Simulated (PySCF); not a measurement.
# NiH12O6 (+2): ligand-field states, part 2 of 2

PySCF 2.14.0. Atoms count from 0. The steps go on from the part before.

## 6. Ligand-field states: state-averaged CASSCF (axial bond length × 1.1)

The job: settings as JSON, then the geometry in Å.

```
{"job": {"kind": "lf", "basis": {"metal": "x2c-TZVPall", "ligand": "x2c-SVPall"}, "nevpt": true, "reuse": true}, "charge": 2, "metal": "Ni", "open_shell": "d8"}
Ni     0.000000     0.000000     0.000000
O      0.000000     0.000000     2.255000
H      0.775000     0.000000     2.830000
H     -0.775000     0.000000     2.830000
O      0.000000     0.000000    -2.255000
H      0.775000     0.000000    -2.830000
H     -0.775000     0.000000    -2.830000
O      2.050000     0.000000     0.000000
H      2.625000     0.775000     0.000000
H      2.625000    -0.775000     0.000000
O     -2.050000     0.000000     0.000000
H     -2.625000     0.775000     0.000000
H     -2.625000    -0.775000     0.000000
O      0.000000     2.050000     0.000000
H      0.000000     2.625000     0.775000
H      0.000000     2.625000    -0.775000
O     -0.000000    -2.050000     0.000000
H     -0.000000    -2.625000     0.775000
H     -0.000000    -2.625000    -0.775000
```

Method: state-averaged CASSCF of the metal d shell, SC-NEVPT2 on the averaged canonical orbitals, state-interaction spin-orbit coupling.

Log:

```text
basis functions 192, electrons 86, active (8e, 5o)
start from the orbitals of the previous structure
stage 1: DIIS on the effective Fock matrix, level shift 0.30
cycle   1  E = -1974.5605897263  dE = -1.975e+03  max|g| = 7.581e-01
cycle   2  E = -1974.7680949614  dE = -2.075e-01  max|g| = 1.143e-01
cycle   3  E = -1974.7797790580  dE = -1.168e-02  max|g| = 4.028e-02
cycle   4  E = -1974.7775654107  dE =  2.214e-03  max|g| = 5.619e-02
cycle   5  E = -1974.7813096901  dE = -3.744e-03  max|g| = 1.744e-02
cycle   6  E = -1974.7814005378  dE = -9.085e-05  max|g| = 1.758e-02
cycle   7  E = -1974.7815527848  dE = -1.522e-04  max|g| = 1.412e-02
cycle   8  E = -1974.7818345095  dE = -2.817e-04  max|g| = 4.852e-03
cycle   9  E = -1974.7818545612  dE = -2.005e-05  max|g| = 2.541e-03
cycle  10  E = -1974.7818560830  dE = -1.522e-06  max|g| = 1.760e-03
cycle  11  E = -1974.7818554217  dE =  6.613e-07  max|g| = 2.441e-03
cycle  12  E = -1974.7818495197  dE =  5.902e-06  max|g| = 3.452e-03
cycle  13  E = -1974.7818381995  dE =  1.132e-05  max|g| = 4.759e-03
cycle  14  E = -1974.7818028373  dE =  3.536e-05  max|g| = 7.413e-03
cycle  15  E = -1974.7817051877  dE =  9.765e-05  max|g| = 1.201e-02
cycle  16  E = -1974.7814290048  dE =  2.762e-04  max|g| = 1.996e-02
cycle  17  E = -1974.7806347620  dE =  7.942e-04  max|g| = 3.363e-02
cycle  18  E = -1974.7783694986  dE =  2.265e-03  max|g| = 5.664e-02
cycle  19  E = -1974.7719771878  dE =  6.392e-03  max|g| = 9.451e-02
stage 2: quasi-Newton rotations from the point of smallest gradient
cycle  21  E = -1974.7818627910  dE = -6.708e-06  max|g| = 4.252e-04
cycle  22  E = -1974.7818628776  dE = -8.662e-08  max|g| = 3.719e-04
cycle  23  E = -1974.7818629241  dE = -4.649e-08  max|g| = 3.702e-05
cycle  24  E = -1974.7818629252  dE = -1.049e-09  max|g| = 1.424e-05
cycle  25  E = -1974.7818629254  dE = -2.387e-10  max|g| = 5.384e-06
converged average energy = -1974.7818629254

 mult deg   label        CASSCF/cm-1   NEVPT2/cm-1
   3   1   3Ag                 0.0           0.0
   3   1   3B2g             4602.3        5791.5
   3   1   3B3g             5085.9        6461.8
   3   1   3B1g             6820.3        8608.9
   3   1   3B1g             9370.2       11528.7
   3   1   3B3g             9962.6       12509.9
   3   1   3B2g            10179.8       12751.6
   1   1   1Ag             17879.1       15645.0
   1   1   1Ag             18597.1       16680.7
   1   1   1B2g            22392.5       21651.8
   1   1   1B3g            22681.2       22104.5
   1   1   1B1g            24251.2       24112.7
   3   1   3B1g            25215.3       24312.8
   3   1   3B2g            26890.4       26118.9
   3   1   3B3g            27163.0       26424.1
   1   1   1B1g            28630.1       27534.8
   1   1   1Ag             29125.7       27946.2
   1   1   1B2g            31322.1       30806.6
   1   1   1B3g            31843.3       31497.9
   1   1   1Ag             33424.6       33692.5
   1   1   1B3g            34142.7       34456.2
   1   1   1Ag             34198.0       34716.0
   1   1   1B2g            34438.5       34897.7
   1   1   1B1g            34981.7       35475.7
   1   1   1Ag             69086.8       62741.1

spin-orbit levels / cm-1
      0.00  x1  3Ag 0.98
     10.27  x1  3Ag 0.98
     16.97  x1  3Ag 0.98
   5626.87  x1  3B2g 0.82 3B3g 0.16
   5744.36  x1  3B2g 0.81 3B3g 0.18
   5927.88  x1  3B2g 0.98
   6583.39  x1  3B3g 0.97
   6614.79  x1  3B3g 0.81 3B2g 0.16
   6759.51  x1  3B3g 0.80 3B2g 0.17
   8569.33  x1  3B1g 0.95
   8678.92  x1  3B1g 0.96
   8687.09  x1  3B1g 0.97
  11153.51  x1  3B1g 0.72 3B3g 0.15 3B2g 0.12
  11493.20  x1  3B1g 0.83 3B3g 0.15
  11515.84  x1  3B1g 0.87 3B2g 0.12
  12502.16  x1  3B3g 0.68 3B2g 0.30
  12822.88  x1  3B3g 0.57 3B1g 0.21 3B2g 0.14
  12958.16  x1  3B3g 0.82 3B1g 0.15
  13147.30  x1  3B2g 0.68 3B3g 0.31
  13164.14  x1  3B2g 0.68 3B3g 0.23 1Ag 0.04
  13164.69  x1  3B2g 0.86 3B1g 0.12
  15999.99  x1  1Ag 0.92 3B1g 0.04
  16975.89  x1  1Ag 0.95
  21588.23  x1  1B2g 0.91 3B1g 0.06
  21979.30  x1  1B3g 0.88 3B1g 0.08
  23855.41  x1  1B1g 0.83 3B2g 0.09 3B3g 0.07
  24410.45  x1  3B1g 0.96
  24616.61  x1  3B1g 0.93 1B2g 0.07
  24657.17  x1  3B1g 0.90 1B3g 0.09
  26125.68  x1  3B2g 0.72 3B3g 0.27
```

It took 13 s on 1 thread of Arm Neoverse V2, shared host; peak memory 0.48 GiB.

In short:

```tsv
quantity	value
spin-orbit constant ζ	653 cm⁻¹
```

Powder susceptibility:

```tsv
T (K)	χT (cm³ K/mol)	μ(eff)
2	0.307	1.57
20	1.299	3.22
100	1.391	3.33
300	1.446	3.40
```

## 7. Ligand-field states: state-averaged CASSCF (axial bond length × 1.2)

Settings changed since step 6:

```diff
@@ -2,8 +2,8 @@
 Ni     0.000000     0.000000     0.000000
-O      0.000000     0.000000     2.255000
-H      0.775000     0.000000     2.830000
-H     -0.775000     0.000000     2.830000
-O      0.000000     0.000000    -2.255000
-H      0.775000     0.000000    -2.830000
-H     -0.775000     0.000000    -2.830000
+O      0.000000     0.000000     2.460000
+H      0.775000     0.000000     3.035000
+H     -0.775000     0.000000     3.035000
+O      0.000000     0.000000    -2.460000
+H      0.775000     0.000000    -3.035000
+H     -0.775000     0.000000    -3.035000
 O      2.050000     0.000000     0.000000
```

Method: state-averaged CASSCF of the metal d shell, SC-NEVPT2 on the averaged canonical orbitals, state-interaction spin-orbit coupling.

Log:

```text
basis functions 192, electrons 86, active (8e, 5o)
start from the orbitals of the previous structure
stage 1: DIIS on the effective Fock matrix, level shift 0.30
cycle   1  E = -1974.2650430674  dE = -1.974e+03  max|g| = 1.473e+00
cycle   2  E = -1974.7413272133  dE = -4.763e-01  max|g| = 1.830e-01
cycle   3  E = -1974.7703201931  dE = -2.899e-02  max|g| = 5.828e-02
cycle   4  E = -1974.7529173153  dE =  1.740e-02  max|g| = 1.196e-01
cycle   5  E = -1974.7512781061  dE =  1.639e-03  max|g| = 1.233e-01
cycle   6  E = -1974.7633526906  dE = -1.207e-02  max|g| = 9.243e-02
cycle   7  E = -1974.7642206260  dE = -8.679e-04  max|g| = 7.606e-02
cycle   8  E = -1974.7540880190  dE =  1.013e-02  max|g| = 1.270e-01
cycle   9  E = -1974.7106110859  dE =  4.348e-02  max|g| = 2.109e-01
cycle  10  E = -1974.5742179338  dE =  1.364e-01  max|g| = 2.189e-01
cycle  11  E = -1974.5123781394  dE =  6.184e-02  max|g| = 2.744e-01
cycle  12  E = -1974.5439322845  dE = -3.155e-02  max|g| = 2.487e-01
cycle  13  E = -1974.5442682302  dE = -3.359e-04  max|g| = 2.533e-01
cycle  14  E = -1974.5477018268  dE = -3.434e-03  max|g| = 2.526e-01
cycle  15  E = -1974.4860227897  dE =  6.168e-02  max|g| = 2.876e-01
stage 2: quasi-Newton rotations from the point of smallest gradient
cycle  17  E = -1974.7764460820  dE = -6.126e-03  max|g| = 1.288e-02
cycle  18  E = -1974.7767073193  dE = -2.612e-04  max|g| = 3.919e-03
cycle  19  E = -1974.7767218091  dE = -1.449e-05  max|g| = 2.329e-03
cycle  20  E = -1974.7767256952  dE = -3.886e-06  max|g| = 5.709e-04
cycle  21  E = -1974.7767259515  dE = -2.563e-07  max|g| = 2.607e-04
cycle  22  E = -1974.7767260315  dE = -8.008e-08  max|g| = 3.336e-05
cycle  23  E = -1974.7767260329  dE = -1.329e-09  max|g| = 5.353e-06
converged average energy = -1974.7767260329

 mult deg   label        CASSCF/cm-1   NEVPT2/cm-1
   3   1   3Ag                 0.0           0.0
   3   1   3B2g             3171.1        3911.7
   3   1   3B3g             3886.5        4912.6
   3   1   3B1g             6867.5        8682.4
   3   1   3B1g             7893.0        9569.4
   3   1   3B3g             8876.6       11179.7
   3   1   3B2g             9253.6       11648.9
   1   1   1Ag             16780.9       14121.1
   1   1   1Ag             18473.4       16568.3
   1   1   1B2g            20942.7       19754.7
   1   1   1B3g            21381.4       20447.7
   3   1   3B1g            23573.5       22368.2
   1   1   1B1g            24021.9       23865.9
   1   1   1B1g            26615.6       25085.2
   3   1   3B2g            26472.8       25528.2
   3   1   3B3g            26941.3       26096.3
   1   1   1Ag             28640.9       27858.0
   1   1   1B2g            31064.2       30600.8
   1   1   1B3g            31405.4       31092.7
   1   1   1Ag             32497.1       32328.7
   1   1   1B3g            33444.3       33409.8
   1   1   1B2g            33452.1       33539.1
   1   1   1Ag             33542.3       33721.3
   1   1   1B1g            34203.8       34419.2
   1   1   1Ag             68276.0       61707.0

spin-orbit levels / cm-1
      0.00  x1  3Ag 0.97
     20.13  x1  3Ag 0.97
     39.06  x1  3Ag 0.98
   3793.48  x1  3B2g 0.85 3B3g 0.13
   3907.76  x1  3B2g 0.83 3B3g 0.15
   4128.43  x1  3B2g 0.97
   5102.92  x1  3B3g 0.97
   5140.57  x1  3B3g 0.85 3B2g 0.13
   5297.27  x1  3B3g 0.82 3B2g 0.14
   8587.19  x1  3B1g 0.92 3B3g 0.04
   8702.61  x1  3B1g 0.90 3B3g 0.07
   8749.89  x1  3B1g 0.93 3B2g 0.05
   9349.18  x1  3B1g 0.83 3B3g 0.08 3B2g 0.07
   9658.55  x1  3B1g 0.91 3B2g 0.05 3B1g 0.03
   9659.17  x1  3B1g 0.89 3B3g 0.06 3B1g 0.04
  11325.38  x1  3B3g 0.86 3B2g 0.13
  11549.79  x1  3B3g 0.73 3B1g 0.10 3B2g 0.10
  11652.68  x1  3B3g 0.87 3B1g 0.08 3B1g 0.05
  11965.42  x1  3B2g 0.86 3B3g 0.13
  12073.74  x1  3B2g 0.90 3B1g 0.06 3B1g 0.03
  12084.03  x1  3B2g 0.77 3B3g 0.13 3B1g 0.05
  14510.61  x1  1Ag 0.92 3B1g 0.04
  16852.05  x1  1Ag 0.96
  19773.43  x1  1B2g 0.92 3B1g 0.06
  20376.83  x1  1B3g 0.87 3B1g 0.10
  22528.40  x1  3B1g 0.98
  22715.72  x1  3B1g 0.93 1B2g 0.07
  22783.22  x1  3B1g 0.89 1B3g 0.11
  23599.48  x1  1B1g 0.80 3B2g 0.12 3B3g 0.08
  25288.78  x1  1B1g 0.99
```

It took 12 s on 1 thread of Arm Neoverse V2, shared host; peak memory 0.49 GiB.

In short:

```tsv
quantity	value
spin-orbit constant ζ	653 cm⁻¹
```

Powder susceptibility:

```tsv
T (K)	χT (cm³ K/mol)	μ(eff)
2	0.166	1.15
20	1.177	3.07
100	1.489	3.45
300	1.565	3.54
```

## 8. Ligand field across the series

From the NEVPT2 states (cm⁻¹; the spread is that of the fitted one-electron ligand-field levels):

```tsv
step	setting	ground state	next state	orbital spread	Racah B	ζ	μ(eff), 300 K
2	as given	3Ag	3Tg at 8555	7473	1134	652	3.29
3	axial bond length × 0.9	3Ag	3B1g at 8550	12167	1155	650	3.21
4	axial bond length × 0.95	3Ag	3B1g at 8543	9580	1142	652	3.25
5	axial bond length × 1.05	3Ag	3B2g at 7062	7872	1130	653	3.34
6	axial bond length × 1.1	3Ag	3B2g at 5792	8220	1130	653	3.40
7	axial bond length × 1.2	3Ag	3B2g at 3912	8790	1135	653	3.54
```

## 9. Results

The summary covers parts 1 to 2.

| quantity | value |
| --- | --- |
| spin-orbit constant ζ (step 2, state-averaged CASSCF) | 652 cm⁻¹ |
| ground multiplicity, μ(eff) at 300 K (step 2, 6 donors at 2.05 Å) | 3, 3.29 μB |
| ground multiplicity, μ(eff) at 300 K (step 3, 6 donors at 1.84 to 2.05 Å) | 3, 3.21 μB |
| ground multiplicity, μ(eff) at 300 K (step 4, 6 donors at 1.95 to 2.05 Å) | 3, 3.25 μB |
| ground multiplicity, μ(eff) at 300 K (step 5, 6 donors at 2.05 to 2.15 Å) | 3, 3.34 μB |
| ground multiplicity, μ(eff) at 300 K (step 6, 6 donors at 2.05 to 2.25 Å) | 3, 3.40 μB |
| ground multiplicity, μ(eff) at 300 K (step 7, 6 donors at 2.05 to 2.46 Å) | 3, 3.54 μB |

In words: In step 2, χT goes from 1.29 at 2 K to 1.35 cm³ K/mol at 300 K: nearly flat, so one level governs the whole range. The spread of the ligand-field levels runs from 7473 cm⁻¹ (as given) to 12167 cm⁻¹ (axial bond length × 0.9); μ(eff) at 300 K: 3.21 to 3.54 μB.
